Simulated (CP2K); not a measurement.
**BLYP-D3(BJ)/DZVP-MOLOPT-SR-GTH (core potential) run of MoO3 (molybdenum trioxide)**

Aim: the vertical singlet–triplet gap of MoO3 (molybdenum trioxide) at BLYP-D3(BJ)/DZVP-MOLOPT-SR-GTH (core potential), from 2 runs. 

The results are computed with CP2K 2026.2.

3 further runs of the same task are left out: 1 that didn't finish, 2 set aside as unsound or not needed.

## Step 1: Starting point

MoO3 has 4 atoms, charge 0, and is taken as a singlet. SMILES: `[O]=[Mo](=[O])=[O]`. The shape is that of a PBE0-D4/def2-TZVP optimisation.

Bond lengths: O1–Mo2 1.692 Å, Mo2–O3 1.692 Å, Mo2–O4 1.692 Å. Angles: O1–Mo2–O3 110.3°, O1–Mo2–O4 110.3°, O3–Mo2–O4 110.3°.

## Step 2: A single-point energy at BLYP-D3(BJ)/DZVP-MOLOPT-SR-GTH (core potential)

Input file molecule.inp:

```
&GLOBAL
   PROJECT molecule
   RUN_TYPE ENERGY
   PRINT_LEVEL MEDIUM
&END GLOBAL

&FORCE_EVAL
   METHOD Quickstep
   &DFT
      BASIS_SET_FILE_NAME BASIS_MOLOPT
      POTENTIAL_FILE_NAME GTH_POTENTIALS
      CHARGE 0
      MULTIPLICITY 1
      &QS
         METHOD GPW
         EPS_DEFAULT 1.0E-10
      &END QS
      &MGRID
         CUTOFF 400
         REL_CUTOFF 50
         NGRIDS 4
      &END MGRID
      &POISSON
         PERIODIC NONE
         POISSON_SOLVER MULTIPOLE
      &END POISSON
      &SCF
         SCF_GUESS ATOMIC
         EPS_SCF 1.0E-06
         MAX_SCF 50
         &OT ON
            MINIMIZER DIIS
            PRECONDITIONER FULL_ALL
         &END OT
         &OUTER_SCF
            EPS_SCF 1.0E-06
            MAX_SCF 10
         &END OUTER_SCF
      &END SCF
      &XC
         &XC_FUNCTIONAL BLYP
         &END XC_FUNCTIONAL
         &VDW_POTENTIAL
            POTENTIAL_TYPE PAIR_POTENTIAL
            &PAIR_POTENTIAL
               TYPE DFTD3(BJ)
               PARAMETER_FILE_NAME dftd3.dat
               REFERENCE_FUNCTIONAL BLYP
               R_CUTOFF 15
            &END PAIR_POTENTIAL
         &END VDW_POTENTIAL
      &END XC
      &PRINT
         &MOMENTS
            PERIODIC F
            REFERENCE COM
            MAX_MOMENT 1
         &END MOMENTS
         &MO_CUBES
            NLUMO 1
            NHOMO -1
            WRITE_CUBE F
         &END MO_CUBES
         &HIRSHFELD OFF
         &END HIRSHFELD
      &END PRINT
   &END DFT
   &SUBSYS
      &CELL
         ABC [angstrom] 9.5 8.6 9.4
         PERIODIC NONE
      &END CELL
      &COORD
         O     -0.968000    -0.149800     1.262500
         Mo    -0.138100    -0.336500    -0.200300
         O      1.507000    -0.607600     0.088800
         O     -0.345200     1.033600    -1.171400
      &END COORD
      &TOPOLOGY
         &CENTER_COORDINATES
         &END CENTER_COORDINATES
      &END TOPOLOGY
      &KIND O
         BASIS_SET DZVP-MOLOPT-SR-GTH-q6
         POTENTIAL GTH-BLYP-q6
      &END KIND
      &KIND Mo
         BASIS_SET DZVP-MOLOPT-SR-GTH-q14
         POTENTIAL GTH-BLYP-q14
      &END KIND
   &END SUBSYS
&END FORCE_EVAL
```

Launch:

```sh
$ OMP_NUM_THREADS=1 cp2k.psmp -i molecule.inp > molecule.out 2>&1
```

Standard output (excerpt; [...] marks lines left out):

```text
CP2K| version string:                                       CP2K version 2026.2
[...]
 GLOBAL| Method name                                                        CP2K
[...]
 GLOBAL| Run type                                                         ENERGY
[...]
 DFT| Spin restricted Kohn-Sham (RKS) calculation                            RKS
 DFT| Multiplicity                                                             1
[...]
 DFT| Charge                                                                   0
[...]
 FUNCTIONAL| BECKE88:
 FUNCTIONAL| LYP:
[...]
 QS| Method:                                                                 GPW
[...]
 QS| Density cutoff [a.u.]:                                                200.0
[...]
 QS| Relative density cutoff [a.u.]:                                        25.0
[...]
                             - Atoms:                                          4
[...]
                             - Spherical basis functions:                     65
[...]
 Number of electrons:                                                         32
[...]
     1 OT DIIS     0.15E+00    0.7     0.22854344      -112.1166124570 -1.12E+02
[...]
     6 OT DIIS     0.15E+00    0.7     0.00000024      -115.9367215916 -1.65E-10
  *** SCF run converged in     6 steps ***
[...]
  Overlap energy of the core charge distribution:               0.00000000765011
  Self energy of the core charge distribution:               -253.74174718657630
  Core Hamiltonian energy:                                     64.75373746891546
  Hartree energy:                                              91.22178165570577
  Exchange-correlation energy:                                -18.16386356229409
  Dispersion energy:                                           -0.00662997500692
  Total energy:                                              -115.93672159160597
[...]
                     Mulliken Population Analysis
 #  Atom  Element  Kind  Atomic population                           Net charge
       1     O        1          6.378908                             -0.378908
       2     Mo       2         12.863159                              1.136841
       3     O        1          6.378422                             -0.378422
       4     O        1          6.379511                             -0.379511
 # Total charge                             32.000000                  0.000000
[...]
  Dipole moment [Debye]
    X= -0.1742342E+01 Y= -0.3694486E+01 Z= -0.2247161E+01  Total=      4.6620506
[...]
 HOMO - LUMO gap [eV] :    1.976910
 ENERGY| Total FORCE_EVAL ( QS ) energy [hartree]           -115.936721591605973
[...]
```

Run time: 43 s. Hardware: 1 thread of Arm Neoverse V1, shared host; peak memory 0.69 GiB.

## Step 3: The triplet

Input file gas.inp:

```
&GLOBAL
  PROJECT gas
  RUN_TYPE ENERGY
  PRINT_LEVEL MEDIUM
&END GLOBAL

&FORCE_EVAL
  METHOD Quickstep
  &DFT
    BASIS_SET_FILE_NAME BASIS_MOLOPT
    POTENTIAL_FILE_NAME GTH_POTENTIALS
    CHARGE 0
    MULTIPLICITY 3
    LSD T
    &QS
      METHOD GPW
      EPS_DEFAULT 1.0E-10
    &END QS
    &MGRID
      CUTOFF 400
      REL_CUTOFF 50
      NGRIDS 4
    &END MGRID
    &POISSON
      PERIODIC NONE
      POISSON_SOLVER MULTIPOLE
    &END POISSON
    # SCF settings
    &SCF
      SCF_GUESS ATOMIC
      EPS_SCF 1.0E-06
      MAX_SCF 40
      &OT ON
        MINIMIZER CG
        PRECONDITIONER FULL_SINGLE_INVERSE
        LINESEARCH 3PNT
      &END OT
      &OUTER_SCF
        EPS_SCF 1.0E-06
        MAX_SCF 10
      &END OUTER_SCF
    &END SCF
    &XC
      &XC_FUNCTIONAL BLYP
      &END XC_FUNCTIONAL
      &VDW_POTENTIAL
        POTENTIAL_TYPE PAIR_POTENTIAL
        &PAIR_POTENTIAL
          TYPE DFTD3(BJ)
          PARAMETER_FILE_NAME dftd3.dat
          REFERENCE_FUNCTIONAL BLYP
          R_CUTOFF 15
        &END PAIR_POTENTIAL
      &END VDW_POTENTIAL
    &END XC
    &PRINT
      &MOMENTS
        PERIODIC F
        REFERENCE COM
        MAX_MOMENT 1
      &END MOMENTS
      &MO_CUBES
        NLUMO 5
        NHOMO -1
        WRITE_CUBE F
      &END MO_CUBES
      &HIRSHFELD OFF
      &END HIRSHFELD
    &END PRINT
  &END DFT
  &SUBSYS
    # vacuum box
    &CELL
      ABC [angstrom] 9.5 8.6 9.4
      PERIODIC NONE
    &END CELL
    &COORD
      O     -0.968000    -0.149800     1.262500
      Mo    -0.138100    -0.336500    -0.200300
      O      1.507000    -0.607600     0.088800
      O     -0.345200     1.033600    -1.171400
    &END COORD
    &TOPOLOGY
      &CENTER_COORDINATES
      &END CENTER_COORDINATES
    &END TOPOLOGY
    &KIND O
      BASIS_SET DZVP-MOLOPT-SR-GTH-q6
      POTENTIAL GTH-BLYP-q6
    &END KIND
    &KIND Mo
      BASIS_SET DZVP-MOLOPT-SR-GTH-q14
      POTENTIAL GTH-BLYP-q14
    &END KIND
  &END SUBSYS
&END FORCE_EVAL
```

Launch:

```sh
$ OMP_NUM_THREADS=1 cp2k.psmp -i gas.inp > gas.out 2>&1
```

Standard output (excerpt; [...] marks lines left out):

```text
CP2K| version string:                                       CP2K version 2026.2
[...]
 GLOBAL| Method name                                                        CP2K
[...]
 GLOBAL| Run type                                                         ENERGY
[...]
 DFT| Spin unrestricted (spin-polarized) Kohn-Sham calculation               UKS
 DFT| Multiplicity                                                             3
[...]
 DFT| Charge                                                                   0
[...]
 FUNCTIONAL| BECKE88:
 FUNCTIONAL| LYP:
[...]
 QS| Method:                                                                 GPW
[...]
 QS| Density cutoff [a.u.]:                                                200.0
[...]
 QS| Relative density cutoff [a.u.]:                                        25.0
[...]
                             - Atoms:                                          4
[...]
                             - Spherical basis functions:                     65
[...]
 Number of electrons:                                                         17
[...]
     1 OT CG       0.64E-01    1.4     0.12843808      -111.8527204915 -1.12E+02
[...]
    29 OT CG       0.46E-01    1.5     0.00000082      -115.8603843259 -1.17E-10
  *** SCF run converged in    29 steps ***
[...]
  Overlap energy of the core charge distribution:               0.00000000765011
  Self energy of the core charge distribution:               -253.74174718657630
  Core Hamiltonian energy:                                     64.80110462835890
  Hartree energy:                                              91.20245827550431
  Exchange-correlation energy:                                -18.11557007580213
  Dispersion energy:                                           -0.00662997500692
  Total energy:                                              -115.86038432587203
[...]
  Dipole moment [Debye]
    X= -0.7177581E+00 Y= -0.1478825E+01 Z= -0.9332476E+00  Total=      1.8902513
[...]
 HOMO - LUMO gap [eV] :    0.402689
 ENERGY| Total FORCE_EVAL ( QS ) energy [hartree]           -115.860384325872033
[...]
```

It took 7.6 min on 1 thread of Arm Neoverse V1, shared host; peak memory 0.88 GiB.

## Step 4: Summary of results

Level: BLYP-D3(BJ)/DZVP-MOLOPT-SR-GTH (core potential).

| quantity | value |
| --- | --- |
| singlet: total energy | -115.93672 Eh |
| singlet: dipole moment | 4.66 D |
| singlet: HOMO energy | -7.34 eV |
| singlet: LUMO energy | -5.36 eV |
| singlet: HOMO–LUMO gap | 1.98 eV |
| singlet: dispersion energy | -17.41 kJ/mol |
| triplet: total energy | -115.86038 Eh |
| triplet: dipole moment | 1.89 D |
| triplet: HOMO energy (highest over α and β) | -5.42 eV |
| triplet: dispersion energy | -17.41 kJ/mol |
| triplet: ⟨S²⟩ | 2.013 |
| vertical energy of the triplet above the singlet | 2.077 eV |

At this shape the triplet lies 2.08 eV (48 kcal/mol) above the singlet.
